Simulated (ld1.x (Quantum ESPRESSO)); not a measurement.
# Nickel: generating and testing a PAW potential, part 2 of 2

Do these settings give a usable potential? It is generated, then checked for transferability, scattering, ghosts and hardness.

ld1.x (Quantum ESPRESSO) 7.5; PBEsol, scalar-relativistic. Earlier steps stand in the parts before.

**3. Transferability test**

Input file Ni.test.in:

```
 &input
   title='Ni', zed=28., rel=1, dft='PBESOL', iswitch=2,
   config='[Ar] 3d8 4s2 4p0'
 /
 &test
   file_pseudo='Ni.UPF', nconf=8,
   configts(1)='3p6 3d8 4s2 4p0',
   configts(2)='3p6 3d8 4s1 4p0',
   configts(3)='3p6 3d8 4s0 4p0',
   configts(4)='3p6 3d7 4s0 4p0',
   configts(5)='3p6 3d8.5 4s1.5 4p0',
   configts(6)='3p6 3d8 4s0 4p2',
   configts(7)='3p6 3d8 4s0 4p1',
   configts(8)='3p6 3d9 4s0 4p0'
 /
```

Run with:

```
$ ld1.x < Ni.test.in > Ni.test.out
```

Ni.test.out, the pseudopotential blocks, each with the warnings that came before it:

```text
     ---------------------- Testing the pseudopotential ----------------------

     Ni
     scalar relativistic calculation

     atomic number is 28.00   valence charge is 16.00
     dft =SLA  PW   PSX  PSC   lsd =0 sic =0 latt =0  beta=0.20 tr2=1.0E-14
     mesh =1195 r(mesh) =  98.77016 xmin = -7.00 dx = 0.01250

     n l     nl             e AE (Ry)        e PS (Ry)    De AE-PS (Ry)
     2 1     3P   1( 6.00)       -5.23711       -5.23710       -0.00001
     3 2     3D   1( 8.00)       -0.65417       -0.65416       -0.00001
     1 0     4S   1( 2.00)       -0.41616       -0.41616        0.00000
     3 1     4P   1( 0.00)       -0.08762       -0.08762       -0.00000

     eps = 2.8E-15  iter =  6

     Etot =   -3038.473244 Ry,   -1519.236622 Ha,  -41340.534517 eV
     Etotps =  -345.934750 Ry,    -172.967375 Ha,   -4706.682050 eV

     Ekin =     316.703358 Ry,     158.351679 Ha,    4308.968698 eV
     Encl =    -764.619989 Ry,    -382.309995 Ha,  -10403.184930 eV
     Ehrt =     225.784773 Ry,     112.892386 Ha,    3071.958329 eV
     Ecxc =    -123.802891 Ry,     -61.901446 Ha,   -1684.424147 eV

     ---------------------- End of pseudopotential test ----------------------

     Warning: n=2, l=1 expected 0 nodes, found 1
     ---------------------- Testing the pseudopotential ----------------------

     Ni
     [...]
     n l     nl             e AE (Ry)        e PS (Ry)    De AE-PS (Ry)
     2 1     3P   1( 6.00)       -5.90798       -5.90859        0.00061
     3 2     3D   1( 8.00)       -1.31961       -1.32394        0.00433
     1 0     4S   1( 1.00)       -0.96845       -0.96651       -0.00193
     3 1     4P   1( 0.00)       -0.55314       -0.55299       -0.00014

     eps = 3.6E-15  iter = 13

     Etot =   -3037.787020 Ry,   -1518.893510 Ha,  -41331.197968 eV
     Etotps =  -345.249384 Ry,    -172.624692 Ha,   -4697.357168 eV
     dEtot_ae =       0.686224 Ry
     dEtot_ps =       0.685366 Ry,   Delta E=       0.000857 Ry

     [...]
     ---------------------- End of pseudopotential test ----------------------

     ---------------------- Testing the pseudopotential ----------------------

     Ni
     [...]
     n l     nl             e AE (Ry)        e PS (Ry)    De AE-PS (Ry)
     2 1     3P   1( 6.00)       -6.68239       -6.68250        0.00012
     3 2     3D   1( 8.00)       -2.08291       -2.08684        0.00393
     1 0     4S   1( 0.00)       -1.57641       -1.57357       -0.00284
     3 1     4P   1( 0.00)       -1.08772       -1.08713       -0.00059

     eps = 4.5E-15  iter = 12

     Etot =   -3036.518386 Ry,   -1518.259193 Ha,  -41313.937317 eV
     Etotps =  -343.983242 Ry,    -171.991621 Ha,   -4680.130430 eV
     dEtot_ae =       1.954858 Ry
     dEtot_ps =       1.951508 Ry,   Delta E=       0.003350 Ry

     [...]
     ---------------------- End of pseudopotential test ----------------------

     Warning: n=3, l=2 expected 0 nodes, found 1
     ---------------------- Testing the pseudopotential ----------------------

     Ni
     [...]
     n l     nl             e AE (Ry)        e PS (Ry)    De AE-PS (Ry)
     2 1     3P   1( 6.00)       -8.12347       -8.13703        0.01356  !
     3 2     3D   1( 7.00)       -3.45662       -3.46774        0.01112  !
     1 0     4S   1( 0.00)       -2.43992       -2.44491        0.00499
     3 1     4P   1( 0.00)       -1.84973       -1.85567        0.00594  !

     eps = 2.1E-15  iter = 12

     Etot =   -3033.766837 Ry,   -1516.883419 Ha,  -41276.500594 eV
     Etotps =  -341.224456 Ry,    -170.612228 Ha,   -4642.595235 eV
     dEtot_ae =       4.706407 Ry
     dEtot_ps =       4.710294 Ry,   Delta E=      -0.003888 Ry

     [...]
     ---------------------- End of pseudopotential test ----------------------

     ---------------------- Testing the pseudopotential ----------------------

     Ni
     [...]
     n l     nl             e AE (Ry)        e PS (Ry)    De AE-PS (Ry)
     2 1     3P   1( 6.00)       -5.04274       -5.04111       -0.00163
     3 2     3D   1( 8.50)       -0.48586       -0.49053        0.00466
     1 0     4S   1( 1.50)       -0.37127       -0.36968       -0.00159
     3 1     4P   1( 0.00)       -0.06830       -0.06834        0.00003

     eps = 9.4E-15  iter = 20

     Etot =   -3038.560536 Ry,   -1519.280268 Ha,  -41341.722182 eV
     Etotps =  -346.024366 Ry,    -173.012183 Ha,   -4707.901334 eV
     dEtot_ae =      -0.087292 Ry
     dEtot_ps =      -0.089616 Ry,   Delta E=       0.002324 Ry

     [...]
     ---------------------- End of pseudopotential test ----------------------

     ---------------------- Testing the pseudopotential ----------------------

     Ni
     [...]
     n l     nl             e AE (Ry)        e PS (Ry)    De AE-PS (Ry)
     2 1     3P   1( 6.00)       -5.50764       -5.50836        0.00072
     3 2     3D   1( 8.00)       -0.91605       -0.91995        0.00390
     1 0     4S   1( 0.00)       -0.57760       -0.57543       -0.00217
     3 1     4P   1( 2.00)       -0.20744       -0.20733       -0.00011

     eps = 1.4E-15  iter = 16

     Etot =   -3037.771887 Ry,   -1518.885944 Ha,  -41330.992073 eV
     Etotps =  -345.236120 Ry,    -172.618060 Ha,   -4697.176702 eV
     dEtot_ae =       0.701357 Ry
     dEtot_ps =       0.698630 Ry,   Delta E=       0.002727 Ry

     [...]
     ---------------------- End of pseudopotential test ----------------------

     ---------------------- Testing the pseudopotential ----------------------

     Ni
     [...]
     n l     nl             e AE (Ry)        e PS (Ry)    De AE-PS (Ry)
     2 1     3P   1( 6.00)       -6.02985       -6.03018        0.00033
     3 2     3D   1( 8.00)       -1.43640       -1.44014        0.00374
     1 0     4S   1( 0.00)       -1.04082       -1.03828       -0.00253
     3 1     4P   1( 1.00)       -0.61650       -0.61614       -0.00036

     eps = 2.5E-15  iter = 21

     Etot =   -3037.367138 Ry,   -1518.683569 Ha,  -41325.485179 eV
     Etotps =  -344.831559 Ry,    -172.415779 Ha,   -4691.672365 eV
     dEtot_ae =       1.106106 Ry
     dEtot_ps =       1.103191 Ry,   Delta E=       0.002914 Ry

     [...]
     ---------------------- End of pseudopotential test ----------------------

     ---------------------- Testing the pseudopotential ----------------------

     Ni
     [...]
     n l     nl             e AE (Ry)        e PS (Ry)    De AE-PS (Ry)
     2 1     3P   1( 6.00)       -5.48645       -5.48170       -0.00475
     3 2     3D   1( 9.00)       -0.95142       -0.95343        0.00202
     1 0     4S   1( 0.00)       -0.83906       -0.83923        0.00017
     3 1     4P   1( 0.00)       -0.46406       -0.46362       -0.00044

     eps = 7.6E-16  iter = 15

     Etot =   -3038.012846 Ry,   -1519.006423 Ha,  -41334.270486 eV
     Etotps =  -345.480397 Ry,    -172.740198 Ha,   -4700.500260 eV
     dEtot_ae =       0.460398 Ry
     dEtot_ps =       0.454353 Ry,   Delta E=       0.006045 Ry

     [...]
     ---------------------- End of pseudopotential test ----------------------
```

The tests as a table, with energies relative to 3p6 3d8 4s2 4p0. A star marks tests that logged a warning.

| valence configuration | charge | ΔE all-electron (eV) | error AE − PS (meV) |
| --- | --- | --- | --- |
| 3p6 3d8 4s1 4p0 * | +1 | 9.337 | +12 |
| 3p6 3d8 4s0 4p0 | +2 | 26.597 | +46 |
| 3p6 3d7 4s0 4p0 * | +3 | 64.034 | -53 |
| 3p6 3d8.5 4s1.5 4p0 | 0 | -1.188 | +32 |
| 3p6 3d8 4s0 4p2 | 0 | 9.542 | +37 |
| 3p6 3d8 4s0 4p1 | +1 | 15.049 | +40 |
| 3p6 3d9 4s0 4p0 | +1 | 6.264 | +82 |

**4. Logarithmic derivatives**

Taken from the files of the generation run. The phase is arctan(r·u′/u) with u = r·R, unwrapped, with energies in Ry. A pole is an energy at which the radial function vanishes at the test radius. The pseudo phase is shifted by a multiple of π to meet the all-electron one at the reference energy. Levels narrower than the energy grid can be missing from the poles. The last column is the largest difference on the grid between −1 and +1 Ry.

| channel | radius (bohr) | reference (Ry) | poles AE | poles PS | window around the reference with phases within 0.05 rad (Ry) | largest difference near zero (rad) |
| --- | --- | --- | --- | --- | --- | --- |
| s | 2.49 | -0.42 | 1.51 | 1.50, 2.96 | below 2.7 | 0.000 |
| p | 2.49 | -0.09 | -5.22, 2.60 | -5.22, 2.60 | the whole range | 0.000 |
| d | 2.49 | -0.65 | -0.54, 4.52 | -0.54, 4.64 | the whole range | 0.000 |

Phases (rad) along the scan:

| E (Ry) | d AE | d PS | p AE | p PS |
| --- | --- | --- | --- | --- |
| -7.00 | 1.421 | 1.421 | 1.412 | 1.412 |
| -6.48 | 1.416 | 1.416 | 1.405 | 1.405 |
| -5.96 | 1.409 | 1.409 | 1.395 | 1.395 |
| -5.44 | 1.402 | 1.402 | 1.375 | 1.375 |
| -4.92 | 1.394 | 1.394 | -1.751 | -1.751 |
| -4.40 | 1.384 | 1.384 | -1.769 | -1.769 |
| -3.88 | 1.373 | 1.373 | -1.785 | -1.785 |
| -3.36 | 1.359 | 1.359 | -1.804 | -1.804 |
| -2.84 | 1.341 | 1.341 | -1.828 | -1.828 |
| -2.32 | 1.317 | 1.317 | -1.861 | -1.861 |
| -1.80 | 1.280 | 1.280 | -1.907 | -1.907 |
| -1.28 | 1.207 | 1.207 | -1.981 | -1.981 |
| -0.76 | 0.359 | 0.359 | -2.118 | -2.118 |
| -0.24 | -1.801 | -1.801 | -2.443 | -2.443 |
| 0.28 | -1.945 | -1.945 | -3.340 | -3.339 |
| 0.80 | -2.120 | -2.120 | -4.174 | -4.174 |
| 1.32 | -2.505 | -2.503 | -4.473 | -4.473 |
| 1.84 | -3.438 | -3.427 | -4.606 | -4.606 |
| 2.36 | -4.170 | -4.161 | -4.685 | -4.684 |
| 2.88 | -4.445 | -4.437 | -4.741 | -4.741 |
| 3.40 | -4.573 | -4.566 | -4.790 | -4.790 |
| 3.92 | -4.650 | -4.642 | -4.838 | -4.838 |
| 4.44 | -4.705 | -4.695 | -4.895 | -4.895 |
| 4.96 | -4.751 | -4.738 | -4.975 | -4.974 |

**5. Plane-wave convergence, by spherical Bessel functions**

A separate test, outside the generator: the pseudo-atom's Hamiltonian at the reference potential is diagonalised in spherical Bessel functions j_l(qr) that vanish at 20 bohr, with q² up to the cutoff.

All-electron valence levels (Ry): 4s -0.4162, 3p -5.2371, 4p -0.0876, 3d -0.6542. The lowest levels of each channel (Ry) by cutoff; the last column sums, over occupied levels, occupation times the distance from the level at 400 Ry. A positive value at high cutoff is not a bound level.

| cutoff (Ry) | s #1 | p #1 | p #2 | d #1 | f #1 | Σ f·Δε (mRy) |
| --- | --- | --- | --- | --- | --- | --- |
| 8 | -0.4161 | -2.1328 | -0.0102 | -0.1256 | 0.1135 | 22854.8 |
| 18 | -0.4162 | -4.3303 | -0.0498 | -0.6149 | 0.1135 | 5755.6 |
| 35 | -0.4162 | -5.1488 | -0.0726 | -0.6537 | 0.1135 | 533.9 |
| 55 | -0.4162 | -5.2323 | -0.0813 | -0.6541 | 0.1135 | 29.6 |
| 70 | -0.4162 | -5.2360 | -0.0856 | -0.6542 | 0.1135 | 7.1 |
| 90 | -0.4162 | -5.2364 | -0.0874 | -0.6542 | 0.1135 | 4.3 |
| 110 | -0.4162 | -5.2370 | -0.0876 | -0.6542 | 0.1135 | 0.9 |
| 140 | -0.4162 | -5.2370 | -0.0876 | -0.6542 | 0.1135 | 0.7 |
| 400 | -0.4162 | -5.2371 | -0.0876 | -0.6542 | 0.1135 | 0.0 |

The sum stays within 10 mRy from 70 Ry and within 1 mRy from 110 Ry. The sum leaves out empty levels, which can need more. Ghost test: no level below the all-electron spectrum of its channel (s, p, d, f tested).

**6. Outcome**

This closing draws on all 2 parts.

| quantity | value |
| --- | --- |
| cutoffs for 10 and 1 mRy, occupied levels | 70 Ry and 110 Ry |
| bound ghosts | none found |
| largest test error (AE − PS) | +82 meV, for 3p6 3d9 4s0 4p0 |
| largest phase difference near zero energy, channels read | 0.000 rad |
| lowest eigenvalue of the overlap (Bessel basis) | 0.227 (p) |

The worst unpolarised test, 3p6 3d9 4s0 4p0, is off by 82 meV on 6.3 eV; by total energies transferability rates as fair. By its cutoff, 70 Ry for the looser tolerance, it is of middling hardness. The slowest occupied level is 3p: taken alone it needs 90 Ry to come within 1 mRy, against 30 Ry for 3d. It is free of bound ghosts as far as tested. Near zero energy the phases of the channels with partial waves agree within 0.001 rad.

Time and hardware: the calculation behind this took 1.8 s of wall time on one thread of Arm Neoverse V2. The machine was shared, so the time is rough.
